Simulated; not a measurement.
**VCrC2: what a guessed cell relaxes into**

Aim: relax a trial structure of VCrC2 and see where it ends.

Computed with an electronic-structure code (DFT PBE, scalar-relativistic, plane waves, PAW, unless a step's input says otherwise).

### 1 The system as given

Symmetry: P-6m2, No. 187, hexagonal system. The conventional cell has a = 4.100 Å, b = 4.100 Å, c = 3.842 Å, α = 90.00°, β = 90.00°, γ = 120.00°. V (site symmetry -6m2) has 5 C at 1.92 to 2.37 Å and 3 Cr at 2.37 Å as nearest neighbours. Cr (site symmetry -6m2) is surrounded by 3 V at 2.37 Å and 3 C at 2.37 Å. C (site symmetry -6m2) is surrounded by 3 V at 2.37 Å and 3 Cr at 2.37 Å. Around C (site symmetry -6m2) lie 2 V at 1.92 Å.

As a file:

```cif
data_structure
_symmetry_space_group_name_H-M 'P-6m2'
_symmetry_Int_Tables_number 187
_cell_length_a 4.1005
_cell_length_b 4.1005
_cell_length_c 3.8423
_cell_angle_alpha 90.000
_cell_angle_beta 90.000
_cell_angle_gamma 120.000
_cell_volume 55.95
loop_
_atom_site_label
_atom_site_type_symbol
_atom_site_symmetry_multiplicity
_atom_site_Wyckoff_symbol
_atom_site_fract_x
_atom_site_fract_y
_atom_site_fract_z
_atom_site_occupancy
V1 V 1 b 0.00000 0.00000 0.50000 1
Cr1 Cr 1 d 0.33333 0.66667 0.50000 1
C1 C 1 f 0.66667 0.33333 0.50000 1
C2 C 1 a 0.00000 0.00000 0.00000 1
```

Recipe of the guess: random cell by space group and Wyckoff sites (P-6m2, No. 187). The dimensions are guesses.

### 2 Probe: one point on a coarse mesh

input.yaml

```yaml
crystal:
  lattice:
    - [4.10046579, 0.0, 0.0]
    - [-2.0502329, 3.55110754, 0.0]
    - [0.0, 0.0, 3.8423469]
  atoms:
    - { symbol: V, position: [0.33333333, 0.66666667, 0.5], spin: 2.0 }
    - { symbol: Cr, position: [0.66666667, 0.33333333, 0.5], spin: 3.0 }
    - { symbol: C, position: [0.0, 0.0, 0.5] }
    - { symbol: C, position: [0.33333333, 0.66666667, 0.0] }
basis:
  ecutwfc: 420
kpoints:
  mp_grid: { grid: [6, 6, 4] }
hamiltonian:
  xc: pbe
scf:
  occupations: { method: gaussian, width: 0.1 }
  lower_state_search: "off"
output:
  forces: true
  stress: true
  eigenvalues: true
  populations: true
magnetization:
  spin_polarized: true
```

Started as:

```bash
$ dft run input.yaml --threads 1 --pin off --max-ram 2560MiB --backend cpu --events-out ev --progress --plain --runs-dir out
```

The log of the run, cut to the lines that bear on the results:

```text
Warning: RAYON_NUM_THREADS=1 ignored (pool sized by the plan → 1); use --threads N
[...]
Pseudopotentials: kind: paw
Pseudopotential: V, paw, valence charge 13, recommended cutoff 420 eV (normal), V.paw
Pseudopotential: Cr, paw, valence charge 14, recommended cutoff 420 eV (normal), Cr.paw
Pseudopotential: C, paw, valence charge 4, recommended cutoff 420 eV (normal), C.paw
Functional definition: PBE
[...]
Crystal: 4 atoms, lattice volume = 55.949 Å³
Basis set: ecut = 420 eV, 1117 PW (Γ), exchange–correlation on 60×60×54 points (8 copies of the dense FFT grid, shifted against one another)
Bands: 24, of which v1, the nominal top of the filled ones, is band 18 counted from 1 (17 counted from 0)
Symmetry: 12 space group operations
Space group: P-6m2 (ITA 187), of the structure as read, at distance tolerance 3.8e-5 Å
Magnetic group: BNS 187.209 (UNI 1439), of the structure as read, at distance tolerance 3.8e-5 Å
k-points: 21 of 144 (time reversal used)
[...]
Starting moments: Σ|m| = 5 μB on 2 of 4 sites
[...]
SCF iter   1: F=—  HF=-6788.961496 eV  |F-HF|=—  |Δ(HF+E_count)|=         —  Δρ=2.23e-1 (↑2.23e-1 ↓1.35e-1)  dr2=6.98e1  dr2_m=6.76e0  M=1.619 μB ∫|m|=2.019 μB  β_m=0.30  ethr=3.10e-3  ⟨swp⟩=4.6  Hψ=3760  notcnv=0
[...]
spin=Collinear: Kerker preconditioning applied to the charge; magnetization (m = ρ↑ − ρ↓) channel mixes plain (no charge-response kernel on spin).
[...]
SCF iter  22: F=-6785.047233 eV  HF=-6785.047233 eV  |F-HF|=6.37e-9  |Δ(HF+E_count)|=   4.96e-9  Δρ=1.87e-6 (↑1.37e-6 ↓1.87e-6)  dr2=6.97e-9  dr2_m=1.57e-10  M=2.612 μB ∫|m|=3.319 μB  ethr=2.86e-10  ⟨swp⟩=6.1  Hψ=3237  notcnv=0
[...]
SCF converged after 22 iterations
Magnetization: 2.6119 μB (18.8060 up, 16.1940 down)
Absolute magnetization: 3.3317 μB (∫|ρ↑−ρ↓|, with the PAW one-centre terms)
Spin contamination: 0.3436 ħ² per cell (⟨S²⟩ above its minimum at these occupations)
Per-site moments (μB) at R_I (Å): [(-0.04220505589480927, 0.792484048125), (2.4368515447315717, 0.976554573704741), (0.0031249619429790207, 0.976554573704741), (-0.15480905042544807, 0.792484048125)]
Free energy (F): -6785.047233 eV
[...]
E sigma→0 (E₀):  -6785.037505 eV
Entropy (-TS):   -0.019457 eV (-4.864 meV/atom)
Fermi energy:    9.098427 eV
[...]
--- Forces (eV/Å), atoms counted from 1 ---
  atom   1  V     -0.00000000     0.00000000     0.00000000
  atom   2  Cr     0.00000000     0.00000000     0.00000000
  atom   3  C      0.00000000     0.00000000     0.00000000
  atom   4  C      0.00000000     0.00000000     0.00000000
[...]
--- Stress (GPa, compression-positive) ---
      -18.251687       0.000000       0.000000
        0.000000     -18.251687      -0.000000
        0.000000      -0.000000       6.645510
  P = ⅓ Tr σ = -9.9526 GPa (-99.526 kbar)
--- Band table (eV; the first three rows and the last of 42) ---
[... band rows left out ...]
[...]
--- Löwdin populations: 4 sites ---
  site symbol       q [e]    m [muB]
     0      V     12.3135    -0.0465
     1     Cr     13.3299     2.8404
     2      C      4.6298     0.0560
     3      C      4.5699    -0.2795
  spilling = 0.004482 (of n_electrons = 35.000000)
```

It took 15 s on 1 thread of Intel Xeon at 2.70GHz, shared host; peak memory 0.4 GiB.

Site by site:

| atom | moment in the atom's sphere (μB) | Löwdin electrons |
| --- | --- | --- |
| V1 | -0.04 | 12.31 |
| Cr2 | 2.44 | 13.33 |
| C3 | 0.00 | 4.63 |
| C4 | -0.15 | 4.57 |

The Löwdin counts miss 0.16 of the 35 electrons, which the atomic orbitals do not span, so they are no charges.

From the probe: pressure -10.0 GPa, largest force 0.00 eV/Å, gap on this mesh none (metal). A guess like this is first relaxed loosely on the coarse mesh.

### 3 Rough relaxation on the coarse mesh

input.yaml, as its differences from that of step 2:

```diff
@@ -26 +26,6 @@
   spin_polarized: true
+relax:
+  adjacent_minimum: "off"
+  f_tol: 0.04
+  max_steps: 70
+  cell: { stress_tol: 0.4 }
```

Started as:

```bash
$ dft run input.yaml --threads 1 --pin off --max-ram 2560MiB --backend cpu --events-out ev --progress --plain --runs-dir out
```

The log of the run:

```text
Warning: RAYON_NUM_THREADS=1 ignored (pool sized by the plan → 1); use --threads N
Engine: dft, x86_64-unknown-linux-gnu
[... 5 set-up lines as earlier in the session ...]
  parameter kappa = 0.804
  parameter beta = 0.06672455060314922
  exchange = pbe_x(kappa = kappa, mu = beta*pi^2/3)
  correlation = pbe_c(beta = beta)
Crystal: 4 atoms, lattice volume = 55.949 Å³
Basis set: ecut = 420 eV, 1117 PW (Γ), exchange–correlation on 60×60×54 points (8 copies of the dense FFT grid, shifted against one another)
Bands: 24, of which v1, the nominal top of the filled ones, is band 18 counted from 1 (17 counted from 0)
[... 2 set-up lines as earlier in the session ...]
Magnetic group: BNS 187.209 (UNI 1439), of the structure as read, at distance tolerance 3.8e-5 Å
k-points: 21 of 144 (time reversal used)
Non-local potential: V, projectors of the file, l = 0: 3, l = 1: 2, l = 2: 3, l = 3: 1
Non-local potential: Cr, projectors of the file, l = 0: 3, l = 1: 2, l = 2: 3, l = 3: 1
Non-local potential: C, projectors of the file, l = 0: 2, l = 1: 2, l = 2: 1
PAW form: soft (Blöchl's): semilocal exchange-correlation on the pseudo side does not see the compensation charge
PAW one-centre angular grid: V, 590 points (default); XC on 64 Gauss nodes
PAW one-centre angular grid: Cr, 590 points (default); XC on 64 Gauss nodes
PAW one-centre angular grid: C, 110 points (default); XC on 64 Gauss nodes
Initial density: superposition of atomic densities (chi_scale 0.1, normalization cell, long waves kept (reshape's long-wave potential 0.00 eV rms))
Starting moments: Σ|m| = 5 μB on 2 of 4 sites
Initial wavefunctions: pseudopotential atomic-orbital guess
Functional: x = pbe(κ = 0.804, μ = 0.2195149727645171), c = pbe(β = 0.06672455060314922)
SCF iter   1: F=—  HF=-6788.961496 eV  |F-HF|=—  |Δ(HF+E_count)|=         —  Δρ=2.23e-1 (↑2.23e-1 ↓1.35e-1)  dr2=6.98e1  dr2_m=6.76e0  M=1.619 μB ∫|m|=2.019 μB  β_m=0.30  ethr=3.10e-3  ⟨swp⟩=4.6  Hψ=3760  notcnv=0
preconditioner: auto → Kerker (q_TF=auto, 2.523 Å⁻¹)  [metal: Δε(μ)=0.018 eV  Ē_g=6.192 eV  σ=0.100 eV  W_gap=0.10  n_scr=20 (ndim 8)  ℏωp=21.6 eV  f_vac=0.000  D(μ)=3.47/eV (n_scr^D=28)]
spin=Collinear: Kerker preconditioning applied to the charge; magnetization (m = ρ↑ − ρ↓) channel mixes plain (no charge-response kernel on spin).
SCF iter   2: F=—  HF=-6789.297598 eV  |F-HF|=—  |Δ(HF+E_count)|=   3.36e-1  Δρ=1.84e-1 (↑1.84e-1 ↓1.35e-1)  dr2=5.80e1  dr2_m=1.66e0  M=2.708 μB ∫|m|=2.763 μB  β_m=0.30  ethr=3.10e-3  ⟨swp⟩=3.4  Hψ=2750  notcnv=0  defer=52
SCF iter   3: F=—  HF=-6785.206461 eV  |F-HF|=—  |Δ(HF+E_count)|=    4.09e0  Δρ=5.40e-2 (↑5.40e-2 ↓3.50e-2)  dr2=2.05e0  dr2_m=6.26e-1  M=2.575 μB ∫|m|=2.958 μB  β_m=0.30  ethr=3.10e-3  ⟨swp⟩=3.1  Hψ=2536  notcnv=0  defer=58
SCF iter   4: F=—  HF=-6785.041152 eV  |F-HF|=—  |Δ(HF+E_count)|=   1.65e-1  Δρ=3.47e-2 (↑2.96e-2 ↓3.47e-2)  dr2=9.25e-1  dr2_m=3.89e-1  M=2.488 μB ∫|m|=2.936 μB  β_m=0.30  ethr=3.10e-3  ⟨swp⟩=2.1  Hψ=1559  notcnv=0  defer=43
SCF iter   5: F=—  HF=-6785.028440 eV  |F-HF|=—  |Δ(HF+E_count)|=   1.27e-2  Δρ=3.23e-2 (↑2.34e-2 ↓3.23e-2)  dr2=1.18e0  dr2_m=2.26e-1  M=2.659 μB ∫|m|=3.044 μB  β_m=0.30  ethr=2.64e-3  ⟨swp⟩=2.7  Hψ=1760  notcnv=0  defer=43
SCF iter   6: F=—  HF=-6784.947179 eV  |F-HF|=—  |Δ(HF+E_count)|=   8.13e-2  Δρ=1.95e-2 (↑1.95e-2 ↓1.49e-2)  dr2=5.53e-2  dr2_m=1.44e-1  M=2.602 μB ∫|m|=3.079 μB  β_m=0.30  ethr=2.64e-3  ⟨swp⟩=2.1  Hψ=1510  notcnv=0  defer=49
SCF iter   7: F=—  HF=-6784.969931 eV  |F-HF|=—  |Δ(HF+E_count)|=   2.28e-2  Δρ=1.53e-2 (↑1.53e-2 ↓1.29e-2)  dr2=2.48e-2  dr2_m=9.69e-2  M=2.623 μB ∫|m|=3.119 μB  β_m=0.30  ethr=1.58e-4  ⟨swp⟩=2.2  Hψ=1481  notcnv=0  defer=47
SCF iter   8: F=—  HF=-6784.993939 eV  |F-HF|=—  |Δ(HF+E_count)|=   2.40e-2  Δρ=1.37e-2 (↑1.02e-2 ↓1.37e-2)  dr2=2.99e-2  dr2_m=6.99e-2  M=2.607 μB ∫|m|=3.110 μB  β_m=0.30  ethr=7.08e-5  ⟨swp⟩=2.1  Hψ=1562  notcnv=0  defer=47
SCF iter   9: F=—  HF=-6785.007824 eV  |F-HF|=—  |Δ(HF+E_count)|=   1.39e-2  Δρ=1.02e-2 (↑9.22e-3 ↓1.02e-2)  dr2=2.27e-3  dr2_m=4.78e-2  M=2.599 μB ∫|m|=3.125 μB  β_m=0.30  ethr=7.08e-5  ⟨swp⟩=2.0  Hψ=1457  notcnv=0  defer=47
Mixer restart at iter 9: flushing history
spin-set hold released at iteration 9 (site moments contracting): the magnetisation degrees of freedom join the quasi-Newton model from the next iteration; the mixer history was flushed
SCF iter  10: F=—  HF=-6785.018005 eV  |F-HF|=—  |Δ(HF+E_count)|=   1.02e-2  Δρ=8.86e-3 (↑8.86e-3 ↓8.17e-3)  dr2=7.33e-4  dr2_m=3.70e-2  M=2.612 μB ∫|m|=3.148 μB  β_m=0.65  ethr=6.48e-6  ⟨swp⟩=2.0  Hψ=1303  notcnv=0  defer=47
SCF iter  11: F=—  HF=-6785.047400 eV  |F-HF|=—  |Δ(HF+E_count)|=   2.94e-2  Δρ=9.94e-3 (↑6.14e-3 ↓9.94e-3)  dr2=1.57e-1  dr2_m=7.32e-3  M=2.564 μB ∫|m|=3.146 μB  β_m=0.24  ethr=2.10e-6  ⟨swp⟩=2.6  Hψ=2084  notcnv=0  defer=44  recentre
SCF iter  12: F=—  HF=-6785.035755 eV  |F-HF|=—  |Δ(HF+E_count)|=   1.16e-2  Δρ=7.27e-3 (↑7.27e-3 ↓4.18e-3)  dr2=7.41e-3  dr2_m=1.66e-2  M=2.629 μB ∫|m|=3.194 μB  β_m=0.50  ethr=2.10e-6  ⟨swp⟩=2.5  Hψ=2068  notcnv=0  defer=46
SCF iter  13: F=—  HF=-6785.047199 eV  |F-HF|=—  |Δ(HF+E_count)|=   1.14e-2  Δρ=2.70e-3 (↑2.70e-3 ↓1.63e-3)  dr2=8.19e-3  dr2_m=1.04e-3  M=2.627 μB ∫|m|=3.299 μB  β_m=0.45  ethr=2.10e-6  ⟨swp⟩=2.5  Hψ=2007  notcnv=0  defer=48
SCF iter  14: F=—  HF=-6785.046760 eV  |F-HF|=—  |Δ(HF+E_count)|=   4.38e-4  Δρ=6.04e-4 (↑6.04e-4 ↓4.09e-4)  dr2=1.17e-4  dr2_m=1.05e-4  M=2.625 μB ∫|m|=3.315 μB  β_m=0.65  ethr=2.10e-6  ⟨swp⟩=2.0  Hψ=1726  notcnv=0  defer=48
SCF iter  15: F=—  HF=-6785.046914 eV  |F-HF|=—  |Δ(HF+E_count)|=   1.54e-4  Δρ=4.02e-4 (↑3.45e-4 ↓4.02e-4)  dr2=1.49e-4  dr2_m=4.88e-5  M=2.621 μB ∫|m|=3.315 μB  β_m=0.82  ethr=3.34e-7  ⟨swp⟩=2.0  Hψ=1539  notcnv=0  defer=48
SCF iter  16: F=—  HF=-6785.046977 eV  |F-HF|=—  |Δ(HF+E_count)|=   6.24e-5  Δρ=3.05e-4 (↑3.05e-4 ↓2.77e-4)  dr2=7.11e-5  dr2_m=3.08e-5  M=2.618 μB ∫|m|=3.317 μB  β_m=0.91  ethr=3.34e-7  ⟨swp⟩=2.0  Hψ=1321  notcnv=0  defer=48
SCF iter  17: F=—  HF=-6785.047228 eV  |F-HF|=—  |Δ(HF+E_count)|=   2.51e-4  Δρ=1.49e-4 (↑1.15e-4 ↓1.49e-4)  dr2=2.15e-5  dr2_m=4.55e-6  M=2.617 μB ∫|m|=3.320 μB  β_m=0.96  ethr=2.03e-7  ⟨swp⟩=2.0  Hψ=1361  notcnv=0  defer=47
SCF iter  18: F=—  HF=-6785.047234 eV  |F-HF|=—  |Δ(HF+E_count)|=   5.99e-6  Δρ=1.04e-4 (↑1.04e-4 ↓1.00e-4)  dr2=2.86e-5  dr2_m=5.14e-7  M=2.614 μB ∫|m|=3.320 μB  β_m=0.93  ethr=6.15e-8  ⟨swp⟩=2.0  Hψ=1290  notcnv=0  defer=47
SCF iter  19: F=—  HF=-6785.047236 eV  |F-HF|=—  |Δ(HF+E_count)|=   2.03e-6  Δρ=1.99e-4 (↑1.99e-4 ↓8.93e-5)  dr2=4.87e-5  dr2_m=3.63e-6  M=2.612 μB ∫|m|=3.319 μB  β_m=0.78  ethr=6.15e-8  ⟨swp⟩=2.2  Hψ=1330  notcnv=0  defer=47
SCF iter  20: F=—  HF=-6785.047234 eV  |F-HF|=—  |Δ(HF+E_count)|=   2.45e-6  Δρ=7.03e-5 (↑7.03e-5 ↓3.31e-5)  dr2=6.36e-6  dr2_m=4.10e-7  M=2.612 μB ∫|m|=3.319 μB  β_m=0.89  ethr=6.15e-8  ⟨swp⟩=1.6  Hψ=1019  notcnv=0  defer=47
SCF iter  21: F=—  HF=-6785.047233 eV  |F-HF|=—  |Δ(HF+E_count)|=   3.60e-7  Δρ=1.11e-5 (↑1.11e-5 ↓4.48e-6)  dr2=1.44e-7  dr2_m=1.02e-8  M=2.612 μB ∫|m|=3.319 μB  β_m=0.92  ethr=1.82e-8  ⟨swp⟩=1.4  Hψ=985  notcnv=0  defer=47
SCF iter  22: F=-6785.047233 eV  HF=-6785.047233 eV  |F-HF|=6.43e-9  |Δ(HF+E_count)|=   5.01e-9  Δρ=1.88e-6 (↑1.37e-6 ↓1.88e-6)  dr2=7.03e-9  dr2_m=1.57e-10  M=2.612 μB ∫|m|=3.319 μB  ethr=2.86e-10  ⟨swp⟩=6.1  Hψ=3237  notcnv=0
SCF 1 converged in 22 iterations: F = -6785.047233 eV  dr2 = 7.03e-9
relax step   1: F+E_penalty+E_count = -6785.04723332 eV  Δ(F+E_penalty+E_count) = +0.000e0 eV  max|allowed force component| = 1.365e-16 eV/Å  Δτ_max = 0.0000 Å  P = -9.953 GPa  Ω = 55.949 Å³  (22 SCF iters, dr2 threshold 1.00e-7 eV, accepted)
[... 26 lines left out ...]
relax step   2: F+E_penalty+E_count = -6785.42028269 eV  Δ(F+E_penalty+E_count) = -3.730e-1 eV  max|allowed force component| = 3.192e-16 eV/Å  Δτ_max = 0.0000 Å  P = -4.844 GPa  Ω = 52.429 Å³  energy of the carried Pulay correction = +4.286e-3 eV  (15 SCF iters, dr2 threshold 4.00e-7 eV, accepted)
[... 27 lines left out ...]
relax step   3: F+E_penalty+E_count = -6785.49387665 eV  Δ(F+E_penalty+E_count) = -7.359e-2 eV  max|allowed force component| = 2.671e-16 eV/Å  Δτ_max = 0.0000 Å  P = +2.250 GPa  Ω = 49.350 Å³  energy of the carried Pulay correction = +8.329e-3 eV  (19 SCF iters, dr2 threshold 4.00e-7 eV, accepted)
[... 19 lines left out ...]
relax step   4: F+E_penalty+E_count = -6785.49929894 eV  Δ(F+E_penalty+E_count) = -5.422e-3 eV  max|allowed force component| = 1.850e-16 eV/Å  Δτ_max = 0.0000 Å  P = -0.904 GPa  Ω = 50.300 Å³  energy of the carried Pulay correction = +7.038e-3 eV  (13 SCF iters, dr2 threshold 4.00e-7 eV, accepted)
[... 17 lines left out ...]
relax step   5: F+E_penalty+E_count = -6785.50067904 eV  Δ(F+E_penalty+E_count) = -1.380e-3 eV  max|allowed force component| = 5.667e-17 eV/Å  Δτ_max = 0.0000 Å  P = -0.006 GPa  Ω = 50.012 Å³  energy of the carried Pulay correction = +7.432e-3 eV  (11 SCF iters, dr2 threshold 4.00e-7 eV, accepted)
[... 15 lines left out ...]
relax step   6: F+E_penalty+E_count = -6785.49630111 eV  Δ(F+E_penalty+E_count) = +4.378e-3 eV  max|allowed force component| = 1.214e-16 eV/Å  Δτ_max = 0.0000 Å  P = -0.088 GPa  Ω = 50.012 Å³  stress off target by 1.67e-1 GPa  SCF on the basis re-selected at this cell (its energy is not comparable with the rows above)  (9 SCF iters)
basis re-selected at this cell: Δ(F+E_penalty+E_count) = +4.378e-3 eV, ΔP = -0.082 GPa vs the last step (what re-selecting the basis moved, of the pressure what is left beyond the Pulay correction that the steps carried, after the strain that the cell walked since its last selection, with what the two solves' SCF thresholds leave and, on support functions, any second-order correction that the steps lacked; it is no measure of the basis error at this ecutwfc). The dense FFT grid was sized anew with the basis: this SCF ran on 27×27×27 points, the steps before it on 30×30×27, so part of this shift can come from that change (see relax.cell in the input reference). This SCF's stress stands 1.67e-1 GPa from its target on what of the cell is left free (relax.cell.stress_tol is 4.00e-1 GPa) and its largest allowed force component is 1.21e-16 eV/Å (relax.f_tol is 4.00e-2 eV/Å): within both
SCF converged after 9 iterations
Magnetization: 1.0664 μB (18.0332 up, 16.9668 down)
Absolute magnetization: 1.6374 μB (∫|ρ↑−ρ↓|, with the PAW one-centre terms)
Spin contamination: 0.1230 ħ² per cell (⟨S²⟩ above its minimum at these occupations)
Per-site moments (μB) at R_I (Å): [(-0.03632297610199794, 0.8051767065833046), (1.0984776434478885, 0.9159791441934114), (-0.047180594008063285, 0.9159791441934114), (-0.09427143214872254, 0.8051767065833046)]
Free energy (F): -6785.496301 eV
Harris-Foulkes:  -6785.496301 eV  (|F-HF|=8.59e-10)
Internal energy: -6785.483432 eV  (E = F + TS)
E sigma→0 (E₀):  -6785.489867 eV
Entropy (-TS):   -0.012869 eV (-3.217 meV/atom)
Fermi energy:    10.586477 eV
--- Per-component energies (eV) ---
  E_band       = -458.046443
  E_kinetic    = 845.049634
  E_local      = -3579.668250  (includes V_loc(G=0)·N_el)
  E_nonlocal   = 90.858471
  E_hartree    = 1547.274747
  E_xc         = -361.598421
  E_vxc        = -456.474215  (∫ρ·V_xc dr)
  E_paw        = -2506.911452  (= ΣΔE_a)
  E_vpaw       = -452.362121  (= ΣTr[D̂ρ^β])
  E_aug_tail   = 0.000649  (compensation charges beyond the density's cutoff)
  E_ewald      = -2820.488813
  E_smearing   = -0.012869  (= −TS)
  E_closure    = 0.000000  (closes the sum)
  Σ components = -6785.496301   (vs F -6785.496301, Δ=0.00e0)
--- Forces (eV/Å), atoms counted from 1 ---
  atom   1  V      0.00000000    -0.00000000     0.00000000
  atom   2  Cr    -0.00000000     0.00000000    -0.00000000
  atom   3  C      0.00000000    -0.00000000    -0.00000000
  atom   4  C      0.00000000     0.00000000    -0.00000000
  max |Σ_I F_I| component: 1.06e-16 eV/Å
--- Stress (GPa, compression-positive) ---
       -0.048317      -0.000000       0.000000
       -0.000000      -0.048317       0.000000
        0.000000       0.000000      -0.167466
  P = ⅓ Tr σ = -0.0880 GPa (-0.880 kbar)
--- Band table (eV; the first three rows and the last of 42) ---
  k-point 0 ↑: bands = ["-61.5992", "-53.0182", "-33.1659", "-32.9578", "-32.9578", "-26.9466", "-26.9466", "-26.9119", "-1.1791", "1.6656", "6.4187", "6.4187", "8.4718", "9.3377", "9.3377", "9.8748", "9.8990", "9.8990", "11.4879", "11.4879", "12.1389", "12.1389", "12.5857", "12.8435"]
  k-point 1 ↑: bands = ["-61.5991", "-53.0182", "-33.1676", "-32.9577", "-32.9577", "-26.9459", "-26.9459", "-26.9156", "-0.7728", "1.6069", "6.4856", "6.4856", "7.5625", "8.6064", "8.6064", "10.0641", "10.1675", "10.1675", "10.9509", "10.9509", "11.2477", "13.5846", "13.5846", "13.6470"]
  k-point 2 ↑: bands = ["-61.5990", "-53.0182", "-33.1692", "-32.9576", "-32.9576", "-26.9452", "-26.9452", "-26.9193", "-0.2252", "1.4265", "6.5637", "6.5637", "6.7443", "8.1384", "8.1384", "10.2115", "10.2618", "10.2618", "10.5482", "10.7279", "10.7279", "14.1829", "14.7955", "14.7955"]
  k-point 20 ↓: bands = ["-60.3372", "-53.0798", "-31.8570", "-31.7838", "-31.7353", "-27.0305", "-27.0251", "-26.8976", "0.5890", "1.9470", "5.8817", "6.4636", "7.4705", "7.5101", "7.8410", "9.8100", "10.0445", "10.2034", "11.0955", "12.1395", "12.1723", "12.3537", "14.0463", "14.3677"]
--- Relaxed structure (5 steps of the walk, 5 accepted, 1 SCFs on fresh bases) ---
  F+E_penalty+E_count = -6785.49630111 eV   max|allowed force component| = 1.214e-16 eV/Å   (the final SCF, on the basis selected at the relaxed cell)
  cell:  # Å, volume = 50.0118 Å³
    - [3.846114948888358, 2.7076868731080345e-9, 0.0]
    - [-1.9230574767891047, 3.3308332502585625, 0.0]
    - [0.0, 0.0, 3.9038870622220827]
  atoms:
    - { symbol: V, position: [0.33333333333333337, 0.6666666666666666, 0.5] }
    - { symbol: Cr, position: [0.6666666666666667, 0.3333333333333332, 0.5] }
    - { symbol: C, position: [2.7755575719026496e-17, -6.47630098387325e-17, 0.5] }
    - { symbol: C, position: [0.33333333333333337, 0.6666666666666666, 0.0] }
--- Löwdin populations: 4 sites ---
  site symbol       q [e]    m [muB]
     0      V     12.3376    -0.0535
     1     Cr     13.3850     1.3003
     2      C      4.5969    -0.0459
     3      C      4.5341    -0.1515
  spilling = 0.004184 (of n_electrons = 35.000000)
```

Run time: 72 s. Hardware: 1 thread of Intel Xeon at 2.70GHz, shared host; peak memory 0.41 GiB.

Step by step:

```
step  E - E(step 1) (eV/cell)  largest force component (eV/Å)  pressure (GPa)  volume (Å³)
   1                   0.0000                          0.0000           -9.95        55.95
   2                  -0.3731                          0.0000           -4.84        52.43
   3                  -0.4466                          0.0000            2.25        49.35
   4                  -0.4521                          0.0000           -0.90        50.30
   5                  -0.4534                          0.0000           -0.01        50.01
   6                  -0.4491                          0.0000           -0.09        50.01
```

Step 1 is the start. Step 6 repeats the geometry before it on a plane-wave basis chosen anew for that cell, so its energy need not be comparable with the rows above.

|  | before | after | change |
| --- | --- | --- | --- |
| a (Å) | 4.100 | 3.846 | -6.2 % |
| b (Å) | 4.100 | 3.846 | -6.2 % |
| c (Å) | 3.842 | 3.904 | +1.6 % |
| volume (Å³/atom) | 13.99 | 12.50 | -10.6 % |
| shortest distance (Å) | 1.921 | 1.952 | +1.6 % |
| space group (0.01 Å) | P-6m2 | P-6m2 | same |

Forces and stress were held to the start's 12 operations: a distortion of lower symmetry was not tested.

Site by site:

| atom | moment in the atom's sphere (μB) | Löwdin electrons |
| --- | --- | --- |
| V1 | -0.04 | 12.34 |
| Cr2 | 1.10 | 13.38 |
| C3 | -0.05 | 4.60 |
| C4 | -0.09 | 4.53 |

(Continued in part 2 of 2.)
